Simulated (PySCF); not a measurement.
# CH5GeNOSi: core binding energies at several levels of theory, part 2 of 3

PySCF 2.14.0. Atoms count from 0.

## 6. Core holes by ΔSCF: PBE, X2C

What the job is given:

```
{"job": {"kind": "xps", "xc": "PBE"}, "charge": 0, "multiplicity": 1}
N      1.771116     2.350856    -0.341483
C      1.610665     1.204066    -0.399725
Ge     1.279557    -0.698706    -0.482843
O     -0.427874    -0.929294    -0.130539
Si    -1.682517    -0.040406     0.516622
H      1.556463    -1.173394    -1.908451
H      2.128033    -1.370682     0.598247
H     -1.948813     1.170815    -0.314582
H     -1.354628     0.387199     1.910449
H     -2.883073    -0.921496     0.531031
```

With the program's defaults for keys left out, this is: delta-SCF UKS PBE, pcX-2 on the ionised atom, pcseg-1 elsewhere, spin-free X2C.

Log:

```text
ground state, core basis on atom 0 (N), 143 functions
  cycle   1  E = -2554.41192606  |g| = 8.76e-01
  cycle   2  E = -2553.26234935  |g| = 2.44e+00
  cycle   3  E = -2554.55259683  |g| = 2.51e-01
  cycle   4  E = -2554.55788105  |g| = 2.27e-01
  cycle   5  E = -2554.56633506  |g| = 1.12e-01
  cycle   6  E = -2554.56926987  |g| = 9.63e-03
  cycle   7  E = -2554.56930008  |g| = 2.42e-03
  cycle   8  E = -2554.56930210  |g| = 3.93e-04
  E(ground) = -2554.57380494 Eh
hole in N 1s of atom 0
  cycle   1  E = -2539.00494027  |g| = 1.86e+00
  cycle   2  E = -2533.70595229  |g| = 3.02e+00
  cycle   3  E = -2538.70006555  |g| = 1.30e+00
  cycle   4  E = -2539.35631222  |g| = 9.33e-01
  cycle   5  E = -2539.65372405  |g| = 3.34e-01
  cycle   6  E = -2539.68954549  |g| = 1.59e-01
  cycle   7  E = -2539.70074140  |g| = 4.18e-02
  cycle   8  E = -2539.70151435  |g| = 8.86e-03
  cycle   9  E = -2539.70157549  |g| = 3.16e-03
  cycle  10  E = -2539.70158321  |g| = 8.55e-04
  cycle  11  E = -2539.70158251  |g| = 5.82e-04
  cycle  12  E = -2539.70158384  |g| = 1.36e-04
  E(ion) = -2539.70600648 Eh   <S^2> = 0.7757   hole on atom = 1.000   binding energy = 404.573 eV
ground state, core basis on atom 1 (C), 143 functions
  cycle   1  E = -2554.56181921  |g| = 8.67e-02
  cycle   2  E = -2554.55521847  |g| = 1.80e-01
  cycle   3  E = -2554.56156816  |g| = 5.98e-02
  cycle   4  E = -2554.56235532  |g| = 6.07e-03
  cycle   5  E = -2554.56236788  |g| = 1.54e-03
  cycle   6  E = -2554.56236289  |g| = 4.95e-04
  E(ground) = -2554.56685613 Eh
hole in C 1s of atom 1
  cycle   1  E = -2543.31724988  |g| = 1.52e+00
  cycle   2  E = -2537.09137322  |g| = 2.92e+00
  cycle   3  E = -2539.38559480  |g| = 1.86e+00
  cycle   4  E = -2543.29041201  |g| = 1.16e+00
  cycle   5  E = -2539.42084148  |g| = 2.11e+00
  cycle   6  E = -2543.09234410  |g| = 1.02e+00
  cycle   7  E = -2543.36915432  |g| = 8.04e-01
  cycle   8  E = -2543.71760657  |g| = 4.03e-01
  cycle   9  E = -2543.84187522  |g| = 1.80e-01
  cycle  10  E = -2543.86113940  |g| = 7.92e-02
  cycle  11  E = -2543.86263088  |g| = 6.91e-02
  cycle  12  E = -2543.86507615  |g| = 2.64e-02
  cycle  13  E = -2543.86548735  |g| = 5.92e-03
  cycle  14  E = -2543.86550081  |g| = 1.51e-03
  cycle  15  E = -2543.86550418  |g| = 4.98e-04
  E(ion) = -2543.86988405 Eh   <S^2> = 0.7783   hole on atom = 1.000   binding energy = 291.079 eV
ground state, core basis on atom 3 (O), 143 functions
  cycle   1  E = -2554.59033563  |g| = 1.21e-01
  cycle   2  E = -2554.58744386  |g| = 1.35e-01
  cycle   3  E = -2554.58894806  |g| = 1.01e-01
  cycle   4  E = -2554.59049043  |g| = 4.23e-02
  cycle   5  E = -2554.59089346  |g| = 4.99e-03
  cycle   6  E = -2554.59089928  |g| = 6.71e-04
  cycle   7  E = -2554.59089749  |g| = 1.54e-04
  E(ground) = -2554.59442309 Eh
hole in O 1s of atom 3
  cycle   1  E = -2534.01251435  |g| = 2.26e+00
  cycle   2  E = -2532.93977466  |g| = 2.58e+00
  cycle   3  E = -2534.59798410  |g| = 7.61e-01
  cycle   4  E = -2534.31904722  |g| = 1.02e+00
  cycle   5  E = -2534.84070490  |g| = 1.87e-01
  cycle   6  E = -2534.85558413  |g| = 5.53e-02
  cycle   7  E = -2534.85748098  |g| = 1.47e-02
  cycle   8  E = -2534.85758531  |g| = 1.77e-03
  cycle   9  E = -2534.85758967  |g| = 5.58e-04
  cycle  10  E = -2534.85758766  |g| = 1.57e-04
  E(ion) = -2534.86069151 Eh   <S^2> = 0.7569   hole on atom = 1.000   binding energy = 536.982 eV
ground state, core basis on atom 4 (Si), 154 functions
  cycle   1  E = -2554.62788273  |g| = 2.81e-01
  cycle   2  E = -2554.62245035  |g| = 1.96e-01
  cycle   3  E = -2554.61893056  |g| = 2.32e-01
  cycle   4  E = -2554.62927564  |g| = 2.25e-02
  cycle   5  E = -2554.62937357  |g| = 2.65e-03
  cycle   6  E = -2554.62937543  |g| = 2.59e-03
  cycle   7  E = -2554.62937475  |g| = 6.58e-04
  cycle   8  E = -2554.62937671  |g| = 8.71e-05
  E(ground) = -2554.63381312 Eh
hole in Si 1s of atom 4
  cycle   1  E = -2485.77818827  |g| = 4.41e+00
  cycle   2  E = -2483.71757507  |g| = 2.71e+00
  cycle   3  E = -2476.51832177  |g| = 3.40e+00
  cycle   4  E = -2486.10950549  |g| = 1.24e+00
  cycle   5  E = -2486.31267813  |g| = 1.11e+00
  cycle   6  E = -2486.76518907  |g| = 4.37e-01
  cycle   7  E = -2486.84706592  |g| = 1.11e-01
  cycle   8  E = -2486.85136622  |g| = 9.09e-02
  cycle   9  E = -2486.85496470  |g| = 1.19e-02
  cycle  10  E = -2486.85505056  |g| = 4.17e-03
  cycle  11  E = -2486.85506336  |g| = 7.52e-04
  cycle  12  E = -2486.85506230  |g| = 1.47e-04
  E(ion) = -2486.85950852 Eh   <S^2> = 0.7514   hole on atom = 1.000   binding energy = 1844.233 eV
hole in Si 2p of atom 4
  cycle   1  E = -2550.36628677  |g| = 1.23e+00
  cycle   2  E = -2548.31949958  |g| = 1.79e+00
  cycle   3  E = -2549.84907004  |g| = 1.27e+00
  cycle   4  E = -2550.62039624  |g| = 3.20e-01
  cycle   5  E = -2550.65187557  |g| = 2.82e-01
  cycle   6  E = -2550.68741763  |g| = 4.49e-02
  cycle   7  E = -2550.68783382  |g| = 4.22e-02
  cycle   8  E = -2550.68852593  |g| = 1.21e-02
  cycle   9  E = -2550.68859519  |g| = 1.82e-03
  cycle  10  E = -2550.68859556  |g| = 3.29e-04
  E(ion) = -2550.69302373 Eh   <S^2> = 0.7514   hole on atom = 1.002   binding energy = 107.234 eV
  2p3/2 = 106.975 eV   2p1/2 = 107.601 eV
```

Wall time 19 s (1 thread of Arm Neoverse V1, shared host); peak memory 0.51 GiB.

The holes in one table. −ε is the ground-state orbital energy:

| hole | stands for | environment | ΔSCF (eV; 2p as the shell's mean) | −ε (eV) | ⟨S²⟩ |
| --- | --- | --- | --- | --- | --- |
| N1s on N0 | N0 | nitrile nitrogen | 404.57 | 381.1 | 0.776 |
| C1s on C1 | C1 | nitrile carbon | 291.08 | 270.1 | 0.778 |
| O1s on O3 | O3 | oxygen bonded to Ge, Si | 536.98 | 511.0 | 0.757 |
| Si1s on Si4 | Si4 | silicon bonded to O, 3 H | 1844.23 | 1784.2 | 0.751 |
| Si2p on Si4 | Si4 | silicon bonded to O, 3 H | 107.18 | 94.7 | 0.751 |

With the spin-orbit splitting: Si4 2p3/2 106.97, 2p1/2 107.60 eV. The table gives each 2p level as the mean over the whole 2p shell (two parts 2p3/2, one part 2p1/2), which differs a little from the single hole in the log.

## 7. Core-electron binding energies: HF, X2C

Settings changed since step 6:

```diff
@@ -1,2 +1,2 @@
-{"job": {"kind": "xps", "xc": "PBE"}, "charge": 0, "multiplicity": 1}
+{"job": {"kind": "xps", "xc": "HF"}, "charge": 0, "multiplicity": 1}
 N      1.771116     2.350856    -0.341483
```

Method: delta-SCF UKS HF, pcX-2 on the ionised atom, pcseg-1 elsewhere, spin-free X2C.

Log:

```text
ground state, core basis on atom 0 (N), 143 functions
  cycle   1  E = -2551.86706472  |g| = 6.80e-01
  cycle   2  E = -2551.93378198  |g| = 5.56e-01
  cycle   3  E = -2551.99579892  |g| = 7.11e-02
  cycle   4  E = -2551.99766302  |g| = 3.42e-02
  cycle   5  E = -2551.99792821  |g| = 8.39e-03
  cycle   6  E = -2551.99795362  |g| = 2.77e-03
  cycle   7  E = -2551.99795636  |g| = 6.91e-04
  cycle   8  E = -2551.99795652  |g| = 1.45e-04
  E(ground) = -2551.99795652 Eh
hole in N 1s of atom 0
  cycle   1  E = -2536.39653405  |g| = 1.82e+00
  cycle   2  E = -2536.65290036  |g| = 1.24e+00
  cycle   3  E = -2537.07543588  |g| = 2.28e-01
  cycle   4  E = -2537.09537021  |g| = 5.66e-02
  cycle   5  E = -2537.09764106  |g| = 2.80e-02
  cycle   6  E = -2537.09965010  |g| = 2.38e-02
  cycle   7  E = -2537.10145750  |g| = 1.98e-02
  cycle   8  E = -2537.10449844  |g| = 1.27e-02
  cycle   9  E = -2537.10489919  |g| = 1.79e-03
  cycle  10  E = -2537.10490791  |g| = 6.09e-04
  cycle  11  E = -2537.10490836  |g| = 2.85e-04
  E(ion) = -2537.10490836 Eh   <S^2> = 1.0204   hole on atom = 1.000   binding energy = 405.260 eV
ground state, core basis on atom 1 (C), 143 functions
  cycle   1  E = -2551.99276481  |g| = 3.50e-02
  cycle   2  E = -2551.99287904  |g| = 2.04e-02
  cycle   3  E = -2551.99295812  |g| = 6.80e-03
  cycle   4  E = -2551.99296816  |g| = 2.87e-04
  E(ground) = -2551.99296816 Eh
hole in C 1s of atom 1
  cycle   1  E = -2540.71864192  |g| = 1.48e+00
  cycle   2  E = -2540.91469517  |g| = 9.95e-01
  cycle   3  E = -2541.21987265  |g| = 3.07e-01
  cycle   4  E = -2541.25627712  |g| = 5.57e-02
  cycle   5  E = -2541.25882778  |g| = 2.88e-02
  cycle   6  E = -2541.26125116  |g| = 2.79e-02
  cycle   7  E = -2541.26351729  |g| = 2.76e-02
  cycle   8  E = -2541.27090569  |g| = 2.39e-02
  cycle   9  E = -2541.26109467  |g| = 7.71e-02
  cycle  10  E = -2541.27518722  |g| = 1.46e-02
  cycle  11  E = -2541.27670192  |g| = 1.55e-03
  cycle  12  E = -2541.27668479  |g| = 2.32e-03
  cycle  13  E = -2541.27669232  |g| = 2.00e-03
  cycle  14  E = -2541.27671074  |g| = 2.42e-04
  E(ion) = -2541.27671074 Eh   <S^2> = 1.3334   hole on atom = 1.000   binding energy = 291.604 eV
ground state, core basis on atom 3 (O), 143 functions
  cycle   1  E = -2552.02279170  |g| = 4.50e-02
  cycle   2  E = -2552.02304188  |g| = 1.39e-02
  cycle   3  E = -2552.02306990  |g| = 7.82e-03
  cycle   4  E = -2552.02308069  |g| = 1.01e-03
  cycle   5  E = -2552.02308096  |g| = 4.25e-04
  E(ground) = -2552.02308096 Eh
hole in O 1s of atom 3
  cycle   1  E = -2531.44217264  |g| = 2.21e+00
  cycle   2  E = -2531.96566670  |g| = 1.20e+00
  cycle   3  E = -2532.27518742  |g| = 1.01e-01
  cycle   4  E = -2532.27804049  |g| = 2.57e-02
  cycle   5  E = -2532.27837047  |g| = 1.71e-02
  cycle   6  E = -2532.27857957  |g| = 5.82e-03
  cycle   7  E = -2532.27861968  |g| = 1.27e-03
  cycle   8  E = -2532.27862173  |g| = 4.37e-04
  E(ion) = -2532.27862173 Eh   <S^2> = 0.7690   hole on atom = 1.000   binding energy = 537.274 eV
ground state, core basis on atom 4 (Si), 154 functions
  cycle   1  E = -2552.05842311  |g| = 8.93e-02
  cycle   2  E = -2552.05886862  |g| = 3.97e-02
  cycle   3  E = -2552.05911900  |g| = 1.25e-02
  cycle   4  E = -2552.05914913  |g| = 9.74e-04
  cycle   5  E = -2552.05914951  |g| = 4.51e-04
  E(ground) = -2552.05914951 Eh
hole in Si 1s of atom 4
  cycle   1  E = -2483.08713270  |g| = 4.31e+00
  cycle   2  E = -2484.03421023  |g| = 9.89e-01
  cycle   3  E = -2484.12138528  |g| = 9.12e-02
  cycle   4  E = -2484.12317812  |g| = 4.05e-02
  cycle   5  E = -2484.12379696  |g| = 7.91e-03
  cycle   6  E = -2484.12384180  |g| = 3.37e-03
  cycle   7  E = -2484.12385587  |g| = 2.09e-03
  cycle   8  E = -2484.12386212  |g| = 1.11e-03
  cycle   9  E = -2484.12386520  |g| = 3.59e-04
  E(ion) = -2484.12386520 Eh   <S^2> = 0.7543   hole on atom = 1.000   binding energy = 1848.613 eV
hole in Si 2p of atom 4
  cycle   1  E = -2547.80267439  |g| = 1.20e+00
  cycle   2  E = -2548.08755172  |g| = 3.78e-01
  cycle   3  E = -2548.11068763  |g| = 3.85e-02
  cycle   4  E = -2548.11115739  |g| = 2.34e-02
  cycle   5  E = -2548.11140298  |g| = 6.83e-03
  cycle   6  E = -2548.11145439  |g| = 3.82e-03
  cycle   7  E = -2548.11147578  |g| = 2.22e-03
  cycle   8  E = -2548.11148286  |g| = 8.58e-04
  cycle   9  E = -2548.11148441  |g| = 2.84e-04
  E(ion) = -2548.11148441 Eh   <S^2> = 0.7569   hole on atom = 1.002   binding energy = 107.421 eV
  2p3/2 = 107.212 eV   2p1/2 = 107.806 eV
```

Run time: 30 s. Hardware: 1 thread of Arm Neoverse V1, shared host; peak memory 0.55 GiB.

Binding energies by hole, beside the orbital energy of the ground state; the difference holds orbital relaxation and, for a density functional, its self-interaction error:

| hole | stands for | environment | ΔSCF (eV; 2p as the shell's mean) | −ε (eV) | ⟨S²⟩ |
| --- | --- | --- | --- | --- | --- |
| N1s on N0 | N0 | nitrile nitrogen | 405.26 (doubtful) | 424.5 | 1.020 |
| C1s on C1 | C1 | nitrile carbon | 291.60 (doubtful) | 306.8 | 1.333 |
| O1s on O3 | O3 | oxygen bonded to Ge, Si | 537.27 | 560.0 | 0.769 |
| Si1s on Si4 | Si4 | silicon bonded to O, 3 H | 1848.61 | 1876.8 | 0.754 |
| Si2p on Si4 | Si4 | silicon bonded to O, 3 H | 107.41 | 115.8 | 0.757 |

Doubtful: the ion did not converge, its hole moved, or its ⟨S²⟩ is well above 0.75.

With the spin-orbit splitting: Si4 2p3/2 107.21, 2p1/2 107.81 eV. The table gives each 2p level as the mean over the whole 2p shell (two parts 2p3/2, one part 2p1/2), which differs a little from the single hole in the log.

## 8. Core-electron binding energies: SCAN, X2C

Settings changed since step 7:

```diff
@@ -1,2 +1,2 @@
-{"job": {"kind": "xps", "xc": "HF"}, "charge": 0, "multiplicity": 1}
+{"job": {"kind": "xps", "basis": "pcX-1"}, "charge": 0, "multiplicity": 1}
 N      1.771116     2.350856    -0.341483
```

Method: delta-SCF UKS SCAN, pcX-1 on the ionised atom, pcseg-1 elsewhere, spin-free X2C.

Log:

```text
ground state, core basis on atom 0 (N), 122 functions
  cycle   1  E = -2554.95304689  |g| = 7.89e-01
  cycle   2  E = -2554.29588845  |g| = 1.92e+00
  cycle   3  E = -2555.06916596  |g| = 2.20e-01
  cycle   4  E = -2555.07475133  |g| = 1.73e-01
  cycle   5  E = -2555.08038880  |g| = 6.28e-02
  cycle   6  E = -2555.08136488  |g| = 4.86e-03
  cycle   7  E = -2555.08137300  |g| = 1.45e-03
  cycle   8  E = -2555.08137125  |g| = 3.01e-04
  E(ground) = -2555.24962880 Eh
hole in N 1s of atom 0
  cycle   1  E = -2539.48217559  |g| = 1.84e+00
  cycle   2  E = -2534.63315592  |g| = 2.79e+00
  cycle   3  E = -2539.28012079  |g| = 1.22e+00
  cycle   4  E = -2539.93195895  |g| = 7.67e-01
  cycle   5  E = -2540.14286609  |g| = 2.94e-01
  cycle   6  E = -2540.17162050  |g| = 1.10e-01
  cycle   7  E = -2540.17729703  |g| = 3.97e-02
  cycle   8  E = -2540.17817556  |g| = 1.06e-02
  cycle   9  E = -2540.17833926  |g| = 6.73e-03
  cycle  10  E = -2540.17842135  |g| = 3.20e-03
  cycle  11  E = -2540.17843562  |g| = 1.11e-03
  cycle  12  E = -2540.17843848  |g| = 4.66e-04
  E(ion) = -2540.34697521 Eh   <S^2> = 0.8228   hole on atom = 1.000   binding energy = 405.522 eV
ground state, core basis on atom 1 (C), 122 functions
  cycle   1  E = -2555.07664155  |g| = 7.81e-02
  cycle   2  E = -2555.06491221  |g| = 2.38e-01
  cycle   3  E = -2555.07790064  |g| = 1.16e-02
  cycle   4  E = -2555.07793286  |g| = 4.12e-03
  cycle   5  E = -2555.07793579  |g| = 1.63e-03
  cycle   6  E = -2555.07793716  |g| = 4.53e-04
  E(ground) = -2555.24949145 Eh
hole in C 1s of atom 1
  cycle   1  E = -2543.79784460  |g| = 1.50e+00
  cycle   2  E = -2538.05246611  |g| = 2.68e+00
  cycle   3  E = -2539.93671336  |g| = 1.81e+00
  cycle   4  E = -2543.94570564  |g| = 9.57e-01
  cycle   5  E = -2543.58327783  |g| = 1.04e+00
  cycle   6  E = -2544.33204503  |g| = 1.82e-01
  cycle   7  E = -2544.33386455  |g| = 1.73e-01
  cycle   8  E = -2544.34674839  |g| = 1.73e-02
  cycle   9  E = -2544.34705573  |g| = 9.84e-03
  cycle  10  E = -2544.34721876  |g| = 5.72e-03
  cycle  11  E = -2544.34733568  |g| = 2.64e-03
  cycle  12  E = -2544.34736126  |g| = 9.88e-04
  cycle  13  E = -2544.34736445  |g| = 3.78e-04
  E(ion) = -2544.51765326 Eh   <S^2> = 0.8260   hole on atom = 1.000   binding energy = 292.028 eV
ground state, core basis on atom 3 (O), 122 functions
  cycle   1  E = -2555.08472223  |g| = 5.38e-02
  cycle   2  E = -2555.08084975  |g| = 1.39e-01
  cycle   3  E = -2555.08518239  |g| = 2.12e-02
  cycle   4  E = -2555.08528621  |g| = 7.83e-03
  cycle   5  E = -2555.08529327  |g| = 4.06e-03
  cycle   6  E = -2555.08529852  |g| = 2.15e-04
  E(ground) = -2555.25164583 Eh
hole in O 1s of atom 3
  cycle   1  E = -2534.47300822  |g| = 2.23e+00
  cycle   2  E = -2533.82512384  |g| = 2.26e+00
  cycle   3  E = -2535.13591266  |g| = 6.30e-01
  cycle   4  E = -2534.96743315  |g| = 8.05e-01
  cycle   5  E = -2535.29983604  |g| = 1.18e-01
  cycle   6  E = -2535.30602929  |g| = 3.20e-02
  cycle   7  E = -2535.30666971  |g| = 7.54e-03
  cycle   8  E = -2535.30669860  |g| = 1.80e-03
  cycle   9  E = -2535.30669927  |g| = 4.52e-04
  E(ion) = -2535.47411633 Eh   <S^2> = 0.7622   hole on atom = 1.000   binding energy = 538.174 eV
ground state, core basis on atom 4 (Si), 134 functions
  cycle   1  E = -2555.17834254  |g| = 1.85e-01
  cycle   2  E = -2555.17803142  |g| = 6.25e-02
  cycle   3  E = -2555.17700264  |g| = 9.07e-02
  cycle   4  E = -2555.17855940  |g| = 1.61e-02
  cycle   5  E = -2555.17857312  |g| = 1.23e-02
  cycle   6  E = -2555.17860861  |g| = 5.76e-04
  cycle   7  E = -2555.17860969  |g| = 6.85e-05
  E(ground) = -2555.30673448 Eh
hole in Si 1s of atom 4
  cycle   1  E = -2486.21975533  |g| = 4.35e+00
  cycle   2  E = -2485.90329098  |g| = 2.24e+00
  cycle   3  E = -2486.50517786  |g| = 1.13e+00
  cycle   4  E = -2486.98715527  |g| = 7.66e-01
  cycle   5  E = -2487.18880549  |g| = 3.96e-01
  cycle   6  E = -2487.26333402  |g| = 9.09e-02
  cycle   7  E = -2487.26561800  |g| = 5.61e-02
  cycle   8  E = -2487.26688864  |g| = 5.81e-03
  cycle   9  E = -2487.26690941  |g| = 1.61e-03
  cycle  10  E = -2487.26690681  |g| = 3.81e-04
  E(ion) = -2487.40378557 Eh   <S^2> = 0.7521   hole on atom = 1.000   binding energy = 1847.733 eV
hole in Si 2p of atom 4
  cycle   1  E = -2550.87757684  |g| = 1.22e+00
  cycle   2  E = -2550.79815197  |g| = 1.02e+00
  cycle   3  E = -2551.14445329  |g| = 3.04e-01
  cycle   4  E = -2551.15722600  |g| = 2.72e-01
  cycle   5  E = -2551.18816571  |g| = 8.48e-02
  cycle   6  E = -2551.19088452  |g| = 4.22e-02
  cycle   7  E = -2551.19162614  |g| = 5.44e-03
  cycle   8  E = -2551.19163954  |g| = 2.08e-03
  cycle   9  E = -2551.19164178  |g| = 4.39e-04
  E(ion) = -2551.33104809 Eh   <S^2> = 0.7512   hole on atom = 1.003   binding energy = 108.184 eV
  2p3/2 = 107.923 eV   2p1/2 = 108.547 eV
```

Wall time 23 s (1 thread of Arm Neoverse V1, shared host); peak memory 0.41 GiB.

Binding energies by hole, beside the orbital energy of the ground state; the difference holds orbital relaxation and, for a density functional, its self-interaction error:

| hole | stands for | environment | ΔSCF (eV; 2p as the shell's mean) | −ε (eV) | ⟨S²⟩ |
| --- | --- | --- | --- | --- | --- |
| N1s on N0 | N0 | nitrile nitrogen | 405.52 | 386.3 | 0.823 |
| C1s on C1 | C1 | nitrile carbon | 292.03 | 274.6 | 0.826 |
| O1s on O3 | O3 | oxygen bonded to Ge, Si | 538.17 | 516.8 | 0.762 |
| Si1s on Si4 | Si4 | silicon bonded to O, 3 H | 1847.73 | 1794.3 | 0.752 |
| Si2p on Si4 | Si4 | silicon bonded to O, 3 H | 108.13 | 97.1 | 0.751 |

With the spin-orbit splitting: Si4 2p3/2 107.92, 2p1/2 108.55 eV. The table gives each 2p level as the mean over the whole 2p shell (two parts 2p3/2, one part 2p1/2), which differs a little from the single hole in the log.

[end of part 2 of 3]
